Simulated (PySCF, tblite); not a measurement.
# CH₅F₃GaN: changes of charge

Aim: compute the changes of charge of CH₅F₃GaN (`C[NH2]->[Ga]([F])([F])[F]`).

Programs: tblite 0.8.0 and PySCF 2.14.0, with routines of our own; each step states its level. All values are computed. Atoms count from 0.

## 1. The system as given

11 atoms, charge 0, multiplicity 1; geometry from: start built from the parent or by distance geometry.

## 2. Geometry optimisation with GFN2-xTB

The job: settings as JSON, then the geometry in Å.

```
{"job": {"kind": "relax", "xc": "GFN2-xTB", "basis": "xTB"}, "charge": 0, "multiplicity": 1}
Ga    -0.221600    -0.395400    -1.582000
N     -0.268600    -0.422500     0.495200
C      0.449500     0.703900     1.138300
H      0.168100    -1.291800     0.802500
H     -1.235600    -0.462300     0.834300
H      0.391200     0.655400     2.216500
H      1.468100     0.728600     0.784200
H     -0.030700     1.642300     0.803700
F      1.487100    -0.386300    -1.848500
F     -1.085100     1.107500    -1.829200
F     -1.111600    -1.873900    -1.867000
```

Run with:

```
OMP_NUM_THREADS=1 python redox_run.py task.json out
```

One launch serves the whole session: the jobs run in the order shown.

The log of the run:

```text
step      E/eV     max force
  0    -631.19635    1.180
  1    -631.21375    0.190
  2    -631.21589    0.126
  3    -631.21781    0.068
  4    -631.21820    0.062
  5    -631.21864    0.039
  6    -631.21881    0.043
  7    -631.21899    0.040
  8    -631.21915    0.046
  9    -631.21928    0.031
 10    -631.21934    0.022
 11    -631.21938    0.017
 12    -631.21940    0.014
 13    -631.21942    0.013
 14    -631.21943    0.010
 15    -631.21943    0.007
```

Relaxation path:

```csv
step,energy from step 0 (eV),largest force (eV/Å)
0,0.0000,1.1797
1,-0.0174,0.1900
2,-0.0195,0.1258
3,-0.0215,0.0684
4,-0.0218,0.0621
5,-0.0223,0.0391
6,-0.0225,0.0433
7,-0.0226,0.0402
8,-0.0228,0.0459
9,-0.0229,0.0310
10,-0.0230,0.0217
11,-0.0230,0.0175
12,-0.0230,0.0137
13,-0.0231,0.0128
14,-0.0231,0.0102
15,-0.0231,0.0073
```

Close pairs (by a distance rule), those that changed most:

| bond | before (Å) | after (Å) | change (Å) |
| --- | --- | --- | --- |
| Ga0–N1 | 2.078 | 2.096 | +0.018 |
| C2–H7 | 1.106 | 1.090 | -0.016 |
| Ga0–F9 | 1.751 | 1.737 | -0.013 |
| N1–C2 | 1.483 | 1.470 | -0.012 |
| C2–H6 | 1.079 | 1.090 | +0.012 |
| C2–H5 | 1.081 | 1.092 | +0.011 |
| Ga0–F10 | 1.749 | 1.739 | -0.010 |
| Ga0–F8 | 1.729 | 1.737 | +0.007 |

The end geometry stands in the next job.

## 3. Vibrational analysis with GFN2-xTB

The job: settings as JSON, then the geometry in Å.

```
{"job": {"kind": "ir", "xc": "GFN2-xTB", "basis": "xTB"}, "charge": 0, "multiplicity": 1}
Ga    -0.238731    -0.387394    -1.582184
N     -0.257340    -0.428242     0.512882
C      0.435011     0.712155     1.130834
H      0.171827    -1.304485     0.813923
H     -1.231329    -0.454944     0.818365
H      0.404870     0.655883     2.221250
H      1.470746     0.722710     0.790768
H     -0.038697     1.635416     0.796927
F      1.477893    -0.387140    -1.846607
F     -1.080759     1.110366    -1.839259
F     -1.102631    -1.868975    -1.868818
```

The log of the run:

```text
mode    cm-1     km/mol
  1      37.0      2.30
  2      65.6      0.33
  3      78.9      3.07
  4     117.6     18.67
  5     119.5     18.80
  6     161.1     64.91
  7     191.4     16.38
  8     209.5      0.34
  9     324.1     15.41
 10     420.9     21.22
 11     491.2     48.13
 12     493.9     87.63
 13     548.1    126.95
 14     945.1      1.19
 15    1023.6     90.95
 16    1057.9     36.64
 17    1206.0     74.68
 18    1238.2      0.01
 19    1407.4     11.48
 20    1454.6      8.31
 21    1467.4     21.98
 22    1471.4     51.19
 23    2988.1     19.74
 24    3020.0      1.08
 25    3023.2      3.36
 26    3294.3     21.41
 27    3295.7     15.49
ZPE 180.347  H(298)-E 208.849  G(298)-E 88.024 kJ/mol  S 405.25 J/(mol K)
```

Which atoms move in the most intense modes:

```
cm⁻¹  km/mol                                 atoms
 161    64.9  F10 25 %, Ga0 21 %, F8 20 %, F9 19 %
 491    48.1            F9 37 %, F8 33 %, Ga0 25 %
 494    87.6  F10 46 %, Ga0 29 %, F8 15 %, F9 10 %
 548   127.0             H4 36 %, H3 36 %, N1 15 %
1024    91.0             H5 28 %, H4 24 %, H3 24 %
1058    36.6                      N1 45 %, C2 44 %
1206    74.7    H5 19 %, H3 19 %, H4 19 %, N1 18 %
1471    51.2                      H4 43 %, H3 43 %
```

## 4. Relaxing the molecule at PBE0-D3(BJ)/def2-SVP

Settings changed since step 3:

```diff
@@ -1,2 +1,2 @@
-{"job": {"kind": "ir", "xc": "GFN2-xTB", "basis": "xTB"}, "charge": 0, "multiplicity": 1}
+{"job": {"xc": "PBE0", "basis": "def2-SVP", "d3": "d3bj", "grid": 1, "kind": "geom"}, "charge": 0, "multiplicity": 1}
 Ga    -0.238731    -0.387394    -1.582184
```

The log of the run:

```text
step   0  E = -2319.21956602  max force = 0.015305
step   1  E = -2319.22006964  max force = 0.012913
step   2  E = -2319.22105853  max force = 0.002177
step   3  E = -2319.22107882  max force = 0.002439
step   4  E = -2319.22112474  max force = 0.000478
step   5  E = -2319.22115368  max force = 0.000690
step   6  E = -2319.22115474  max force = 0.001360
step   7  E = -2319.22116010  max force = 0.000861
step   8  E = -2319.22116485  max force = 0.000273
optimisation converged
```

Wall time 76 s (1 thread of Intel Xeon Platinum 8259CL at 2.50GHz, shared host); peak memory 0.54 GiB.

Relaxation path:

```
step  energy from step 0 (eV)  largest force component (eV/Å)
   0                   0.0000                          0.7870
   1                  -0.0137                          0.6640
   2                  -0.0406                          0.1119
   3                  -0.0412                          0.1254
   4                  -0.0424                          0.0246
   5                  -0.0432                          0.0355
   6                  -0.0432                          0.0699
   7                  -0.0434                          0.0443
   8                  -0.0435                          0.0140
```

Close pairs (by a distance rule), those that changed most:

```
   bond  before (Å)  after (Å)  change (Å)
 Ga0–N1       2.096      2.046      -0.050
 Ga0–F8       1.737      1.759      +0.023
 Ga0–F9       1.737      1.758      +0.021
Ga0–F10       1.739      1.754      +0.015
  C2–H6       1.090      1.098      +0.007
  C2–H7       1.090      1.097      +0.007
  C2–H5       1.092      1.099      +0.007
  N1–C2       1.470      1.473      +0.002
```

The next job starts from the end point, and lists it.

```
                         at the end point                value
  point group (found at 0.08 Å tolerance)                   Cs
rotational constants (GHz, main isotopes)  2.968, 1.846, 1.816
                        dipole moment (D)                 6.60
```

## 5. Single point (CH5F3GaN): PBE0-D3(BJ)/ma-def2-SVP

Geometry: PBE0-D3(BJ)/def2-SVP.

The job: settings as JSON, then the geometry in Å.

```
{"job": {"kind": "sp", "xc": "PBE0", "basis": "ma-def2-SVP", "d3": "d3bj", "grid": 2}, "charge": 0, "multiplicity": 1}
Ga    -0.405456    -0.295571    -1.498740
N     -0.238655    -0.473227     0.532404
C      0.566358     0.632364     1.078616
H      0.187102    -1.377879     0.743056
H     -1.173669    -0.491221     0.943775
H      0.674834     0.565275     2.170562
H      1.554443     0.605490     0.601468
H      0.082171     1.578888     0.806309
F      1.303939    -0.375477    -1.907418
F     -1.143703     1.297735    -1.591362
F     -1.409010    -1.664483    -1.939415
```

The log of the run:

```text
coarse grid: 45976 points
cycle   1  E = -2319.0672310304  dE = -2.871e-01  |g| = 1.031e+00  |ddm| = 3.413e+00
cycle   2  E = -2318.7339480625  dE =  3.333e-01  |g| = 1.812e+00  |ddm| = 2.314e+00
cycle   3  E = -2319.2473339265  dE = -5.134e-01  |g| = 6.934e-02  |ddm| = 1.414e+00
cycle   4  E = -2319.2478532515  dE = -5.193e-04  |g| = 4.506e-02  |ddm| = 8.880e-02
cycle   5  E = -2319.2481939362  dE = -3.407e-04  |g| = 6.749e-03  |ddm| = 3.503e-02
cycle   6  E = -2319.2482031875  dE = -9.251e-06  |g| = 2.097e-03  |ddm| = 7.695e-03
final grid: 97168 points
cycle   7  E = -2319.2481440017  dE =  4.375e-07  |g| = 2.608e-03  |ddm| = 4.262e-03
cycle   8  E = -2319.2481429623  dE =  1.039e-06  |g| = 3.444e-03  |ddm| = 4.339e-03
cycle   9  E = -2319.2481453546  dE = -2.392e-06  |g| = 2.516e-04  |ddm| = 2.558e-03
cycle  10  E = -2319.2481453660  dE = -1.140e-08  |g| = 2.841e-05  |ddm| = 1.821e-04
cycle  11  E = -2319.2481453662  dE = -1.346e-10  |g| = 8.429e-06  |ddm| = 2.226e-05
converged SCF energy = -2319.2481453662
```

Run time: 9.5 s. Hardware: 1 thread of Intel Xeon Platinum 8259CL at 2.50GHz, shared host; peak memory 0.59 GiB.

## 6. Single point (CH5F3GaN+ (doublet)): PBE0-D3(BJ)/ma-def2-SVP

Geometry: PBE0-D3(BJ)/def2-SVP, that of another charge or spin state.

Settings changed since step 5:

```diff
@@ -1,2 +1,2 @@
-{"job": {"kind": "sp", "xc": "PBE0", "basis": "ma-def2-SVP", "d3": "d3bj", "grid": 2}, "charge": 0, "multiplicity": 1}
+{"job": {"kind": "sp", "xc": "PBE0", "basis": "ma-def2-SVP", "d3": "d3bj", "grid": 2}, "charge": 1, "multiplicity": 2}
 Ga    -0.405456    -0.295571    -1.498740
```

The log of the run:

```text
final grid: 97168 points
cycle   1  E = -2318.7961253331  dE =  3.680e-09  |g| = 1.344e-04  |ddm| = 1.853e-04
cycle   2  E = -2318.7961252523  dE =  8.075e-08  |g| = 4.838e-04  |ddm| = 5.762e-04
cycle   3  E = -2318.7961253427  dE = -9.042e-08  |g| = 3.625e-05  |ddm| = 4.077e-04
cycle   4  E = -2318.7961253433  dE = -6.139e-10  |g| = 2.385e-05  |ddm| = 3.271e-05
converged SCF energy = -2318.7961253433
```

Wall time 2.7 min (1 thread of Intel Xeon Platinum 8259CL at 2.50GHz, shared host); peak memory 0.62 GiB.

## 7. Optimising the geometry with GFN2-xTB

This step treats CH₅F₃GaN+ (doublet), labelled `C[NH2+].[F][Ga]([F])[F]` (the label fixes atoms and charge, not where charge and spin sit).

The job: settings as JSON, then the geometry in Å.

```
{"job": {"kind": "relax", "xc": "GFN2-xTB", "basis": "xTB"}, "charge": 1, "multiplicity": 2}
Ga    -0.389200    -0.301700    -1.504000
N     -0.249400    -0.464600     0.509400
C      0.583800     0.624800     1.081800
H      0.184600    -1.363300     0.722500
H     -1.176900    -0.495100     0.955100
H      0.663800     0.563600     2.161800
H      1.554900     0.611300     0.590500
H      0.093600     1.587900     0.811300
F      1.312900    -0.382300    -1.908600
F     -1.153100     1.295100    -1.586100
F     -1.415900    -1.668500    -1.946300
```

The log of the run:

```text
step      E/eV     max force
  0    -615.08552    1.995
  1    -615.17723    1.029
  2    -615.23940    0.956
  3    -615.29460    0.930
  4    -615.35873    0.722
  5    -615.40504    0.634
  6    -615.45344    0.779
  7    -615.49122    0.734
  8    -615.52928    0.554
  9    -615.55098    0.233
 10    -615.55477    0.180
 11    -615.55856    0.160
 12    -615.56102    0.152
 13    -615.56325    0.136
 14    -615.56465    0.102
 15    -615.56549    0.083
 16    -615.56600    0.071
 17    -615.56662    0.096
 18    -615.56750    0.122
 19    -615.56861    0.105
 20    -615.56956    0.090
 21    -615.57015    0.060
 22    -615.57062    0.061
 23    -615.57129    0.081
 24    -615.57238    0.124
 25    -615.57391    0.157
 26    -615.57575    0.157
 27    -615.57778    0.132
 28    -615.58010    0.133
 29    -615.58272    0.146
 30    -615.58513    0.122
 31    -615.58680    0.101
 32    -615.58810    0.110
 33    -615.58982    0.132
 34    -615.59269    0.155
 35    -615.59753    0.228
 36    -615.60429    0.289
 37    -615.61306    0.264
 38    -615.62549    0.294
 39    -615.64295    0.480
 40    -615.65357    0.409
 41    -615.68045    0.434
 42    -615.71889    0.329
 43    -615.76106    0.783
 44    -615.77427    0.697
 45    -615.79632    0.662
 46    -615.82524    0.279
 47    -615.83831    0.354
 48    -615.84457    0.235
 49    -615.84839    0.222
 50    -615.85156    0.155
 51    -615.85442    0.153
 52    -615.85790    0.118
 53    -615.85941    0.103
 54    -615.86046    0.093
 55    -615.86131    0.101
 56    -615.86223    0.087
 57    -615.86299    0.073
 58    -615.86366    0.077
 59    -615.86436    0.105
 60    -615.86530    0.106
 61    -615.86612    0.072
 62    -615.86660    0.046
 63    -615.86684    0.042
 64    -615.86706    0.042
 65    -615.86734    0.045
 66    -615.86759    0.050
 67    -615.86773    0.032
 68    -615.86778    0.017
 69    -615.86782    0.019
 70    -615.86787    0.027
 71    -615.86798    0.048
 72    -615.86814    0.058
 73    -615.86831    0.045
 74    -615.86840    0.018
 75    -615.86843    0.013
 76    -615.86846    0.015
 77    -615.86850    0.024
 78    -615.86858    0.034
 79    -615.86873    0.043
 80    -615.86900    0.056
 81    -615.86947    0.084
 82    -615.87019    0.139
 83    -615.87146    0.157
 84    -615.87370    0.178
 85    -615.87504    0.127
 86    -615.87323    0.275
 87    -615.87651    0.132
 88    -615.87660    0.147
 89    -615.87699    0.054
 90    -615.87733    0.071
 91    -615.87795    0.089
 92    -615.87855    0.073
 93    -615.87902    0.055
 94    -615.87922    0.038
 95    -615.87932    0.037
 96    -615.87937    0.015
 97    -615.87939    0.020
 98    -615.87942    0.021
 99    -615.87945    0.022
100    -615.87952    0.032
101    -615.87963    0.051
102    -615.87984    0.074
103    -615.88022    0.114
104    -615.88090    0.173
105    -615.88191    0.198
106    -615.88286    0.106
107    -615.88320    0.034
108    -615.88326    0.028
109    -615.88328    0.038
110    -615.88333    0.016
111    -615.88336    0.016
112    -615.88347    0.021
113    -615.88361    0.036
114    -615.88385    0.043
115    -615.88409    0.048
116    -615.88446    0.055
117    -615.88503    0.051
118    -615.88563    0.044
119    -615.88584    0.045
120    -615.88598    0.044
121    -615.88603    0.016
122    -615.88608    0.017
123    -615.88614    0.023
124    -615.88619    0.027
125    -615.88624    0.026
126    -615.88630    0.020
127    -615.88637    0.017
128    -615.88643    0.016
129    -615.88646    0.009
130    -615.87630    0.745
131    -615.88425    0.264
132    -615.88659    0.148
133    -615.88714    0.070
134    -615.88734    0.044
135    -615.88744    0.029
136    -615.88749    0.019
137    -615.88751    0.012
138    -615.88751    0.009
```

Hardware: 1 thread of Intel Xeon Platinum 8259CL at 2.50GHz, shared host.

Step by step: (not every step is listed)

| step | energy from step 0 (eV) | largest force (eV/Å) |
| --- | --- | --- |
| 0 | 0.0000 | 1.9952 |
| 1 | -0.0917 | 1.0291 |
| 2 | -0.1539 | 0.9556 |
| 3 | -0.2091 | 0.9297 |
| 4 | -0.2732 | 0.7219 |
| 5 | -0.3195 | 0.6336 |
| 6 | -0.3679 | 0.7789 |
| 7 | -0.4057 | 0.7343 |
| 8 | -0.4438 | 0.5543 |
| 20 | -0.4840 | 0.0902 |
| 32 | -0.5026 | 0.1105 |
| 44 | -0.6888 | 0.6967 |
| 56 | -0.7767 | 0.0869 |
| 68 | -0.7823 | 0.0174 |
| 80 | -0.7835 | 0.0560 |
| 92 | -0.7930 | 0.0729 |
| 104 | -0.7954 | 0.1728 |
| 116 | -0.7989 | 0.0545 |
| 128 | -0.8009 | 0.0158 |
| 133 | -0.8016 | 0.0703 |
| 134 | -0.8018 | 0.0441 |
| 135 | -0.8019 | 0.0293 |
| 136 | -0.8020 | 0.0194 |
| 137 | -0.8020 | 0.0121 |
| 138 | -0.8020 | 0.0095 |

Close pairs (by a distance rule), those that changed most:

```
   bond  before (Å)  after (Å)  change (Å)
 Ga0–N1       2.025      3.756      +1.731
  N1–C2       1.486      1.371      -0.115
Ga0–F10       1.766      1.720      -0.046
  C2–H5       1.085      1.107      +0.023
  N1–H4       1.029      1.016      -0.014
 Ga0–F9       1.772      1.763      -0.009
 Ga0–F8       1.751      1.758      +0.007
  C2–H7       1.114      1.120      +0.006
```

The final coordinates are the input of the step that follows.

## 8. Harmonic vibrations with GFN2-xTB

The job: settings as JSON, then the geometry in Å.

```
{"job": {"kind": "ir", "xc": "GFN2-xTB", "basis": "xTB"}, "charge": 1, "multiplicity": 2}
Ga    -0.727785    -0.473463    -2.347855
N      0.016293    -0.448683     1.333688
C      0.707997     0.726297     1.190775
H      0.451184    -1.342829     1.128037
H     -0.969503    -0.440110     1.577964
H      0.503535     1.425466     2.024733
H      1.773632     0.568887     1.018039
H      0.293416     1.334031     0.346017
F      0.610188    -1.109970    -1.401627
F     -1.398448     0.580380    -1.103870
F     -1.232373    -0.781155    -3.962618
```

The log of the run:

```text
mode    cm-1     km/mol
  1      23.9      1.19
  2      40.2      2.74
  3      44.0      3.10
  4      61.7      4.61
  5      88.8      2.58
  6     103.4     18.56
  7     134.8     26.87
  8     143.9     40.43
  9     177.9     59.30
 10     199.2     50.05
 11     400.7      6.46
 12     444.1     53.73
 13     516.4     66.98
 14     575.5    275.18
 15     888.5     47.44
 16     917.5     65.41
 17    1156.4     12.47
 18    1234.6     51.52
 19    1255.5    138.31
 20    1271.7     36.09
 21    1353.7     63.40
 22    1430.9      9.36
 23    2637.4    125.16
 24    2820.2     48.55
 25    3020.5     11.45
 26    3338.2    100.42
 27    3389.6    108.13
ZPE 165.498  H(298)-E 197.778  G(298)-E 65.756 kJ/mol  S 442.80 J/(mol K)
```

The strongest bands and the atoms that carry them (share of the mass-weighted mode):

```csv
cm⁻¹,km/mol,atoms
516,67.0,"F10 52 %, Ga0 32 %"
576,275.2,"H3 41 %, H4 38 %, N1 18 %"
918,65.4,"H7 48 %, H5 26 %, C2 16 %"
1256,138.3,"H5 35 %, H7 24 %, C2 24 %"
1354,63.4,"H6 26 %, H3 24 %, H4 20 %, H5 14 %"
2637,125.2,H7 87 %
3338,100.4,"H4 52 %, H3 44 %"
3390,108.1,"H3 50 %, H4 41 %"
```

## 9. Relaxing the molecule at PBE0-D3(BJ)/def2-SVP

This step treats CH₅F₃GaN+ (doublet), labelled `C[NH2+].[F][Ga]([F])[F]` (the label fixes atoms and charge, not where charge and spin sit).

The job: settings as JSON, then the geometry in Å.

```
{"job": {"xc": "PBE0", "basis": "def2-SVP", "d3": "d3bj", "grid": 1, "kind": "geom"}, "charge": 1, "multiplicity": 2}
Ga    -0.405456    -0.295571    -1.498740
N     -0.238655    -0.473227     0.532404
C      0.566358     0.632364     1.078616
H      0.187102    -1.377879     0.743056
H     -1.173669    -0.491221     0.943775
H      0.674834     0.565275     2.170562
H      1.554443     0.605490     0.601468
H      0.082171     1.578888     0.806309
F      1.303939    -0.375477    -1.907418
F     -1.143703     1.297735    -1.591362
F     -1.409010    -1.664483    -1.939415
```

The log of the run:

```text
step   0  E = -2318.77933040  max force = 0.037606
step   1  E = -2318.77940365  max force = 0.076062
step   2  E = -2318.79731321  max force = 0.036995
step   3  E = -2318.80711036  max force = 0.035581
step   4  E = -2318.81171493  max force = 0.034903
step   5  E = -2318.81596063  max force = 0.024529
step   6  E = -2318.82020223  max force = 0.013359
step   7  E = -2318.82321934  max force = 0.003793
step   8  E = -2318.82370578  max force = 0.001929
step   9  E = -2318.82431317  max force = 0.003497
step  10  E = -2318.82528403  max force = 0.005343
step  11  E = -2318.82651398  max force = 0.007044
step  12  E = -2318.82743829  max force = 0.005738
step  13  E = -2318.82965989  max force = 0.005584
step  14  E = -2318.83109760  max force = 0.009920
step  15  E = -2318.83248890  max force = 0.011803
step  16  E = -2318.83375133  max force = 0.009407
step  17  E = -2318.83521104  max force = 0.009728
step  18  E = -2318.83598095  max force = 0.009299
step  19  E = -2318.83668608  max force = 0.003640
step  20  E = -2318.83758561  max force = 0.003495
step  21  E = -2318.83913365  max force = 0.007259
step  22  E = -2318.84008719  max force = 0.007140
step  23  E = -2318.84094563  max force = 0.003548
step  24  E = -2318.84117751  max force = 0.004293
step  25  E = -2318.84128148  max force = 0.002172
step  26  E = -2318.84136622  max force = 0.001503
step  27  E = -2318.84142919  max force = 0.001599
step  28  E = -2318.84146906  max force = 0.001734
step  29  E = -2318.84159131  max force = 0.001739
step  30  E = -2318.84169787  max force = 0.002299
step  31  E = -2318.84171383  max force = 0.004843
step  32  E = -2318.84192085  max force = 0.001662
step  33  E = -2318.84203306  max force = 0.000976
step  34  E = -2318.84207785  max force = 0.000634
step  35  E = -2318.84209296  max force = 0.000658
step  36  E = -2318.84210826  max force = 0.000631
step  37  E = -2318.84214199  max force = 0.000635
step  38  E = -2318.84218572  max force = 0.000637
step  39  E = -2318.84223434  max force = 0.000618
step  40  E = -2318.84227676  max force = 0.000758
step  41  E = -2318.84231327  max force = 0.001041
step  42  E = -2318.84233377  max force = 0.000881
step  43  E = -2318.84233819  max force = 0.000527
step  44  E = -2318.84232885  max force = 0.000650
step  45  E = -2318.84232742  max force = 0.000606
optimisation not converged
```

Run time: 10 min. Hardware: 1 thread of Intel Xeon Platinum 8259CL at 2.50GHz, shared host; peak memory 0.53 GiB.

The steps of the relaxation: (not every step is listed)

| step | energy from step 0 (eV) | largest force component (eV/Å) |
| --- | --- | --- |
| 0 | 0.0000 | 1.9338 |
| 1 | -0.0020 | 3.9113 |
| 2 | -0.4893 | 1.9024 |
| 3 | -0.7559 | 1.8296 |
| 4 | -0.8812 | 1.7948 |
| 5 | -0.9968 | 1.2613 |
| 6 | -1.1122 | 0.6869 |
| 7 | -1.1943 | 0.1950 |
| 8 | -1.2075 | 0.0992 |
| 11 | -1.2839 | 0.3622 |
| 14 | -1.4087 | 0.5101 |
| 17 | -1.5206 | 0.5002 |
| 20 | -1.5852 | 0.1797 |
| 23 | -1.6766 | 0.1824 |
| 26 | -1.6881 | 0.0773 |
| 29 | -1.6942 | 0.0894 |
| 32 | -1.7032 | 0.0855 |
| 35 | -1.7079 | 0.0338 |
| 38 | -1.7104 | 0.0328 |
| 40 | -1.7129 | 0.0390 |
| 41 | -1.7139 | 0.0535 |
| 42 | -1.7144 | 0.0453 |
| 43 | -1.7145 | 0.0271 |
| 44 | -1.7143 | 0.0334 |
| 45 | -1.7142 | 0.0312 |

Close pairs (by a distance rule), those that changed most:

| bond | before (Å) | after (Å) | change (Å) |
| --- | --- | --- | --- |
| Ga0–N1 | 2.046 | 5.204 | +3.159 |
| N1–C2 | 1.473 | 1.391 | -0.082 |
| C2–H6 | 1.098 | 1.145 | +0.047 |
| Ga0–F9 | 1.758 | 1.716 | -0.043 |
| Ga0–F10 | 1.754 | 1.714 | -0.039 |
| Ga0–F8 | 1.759 | 1.769 | +0.009 |
| N1–H4 | 1.022 | 1.025 | +0.003 |
| N1–H3 | 1.022 | 1.025 | +0.003 |

The final coordinates are the input of the step that follows.

The optimisation stopped before it met its thresholds, so this geometry is not quite a stationary point, and what follows inherits that.

```
                         at the end point                value
  point group (found at 0.08 Å tolerance)                   C1
rotational constants (GHz, main isotopes)  4.616, 0.765, 0.669
                                     ⟨S²⟩                0.755
```

[end of part 1 of 2]
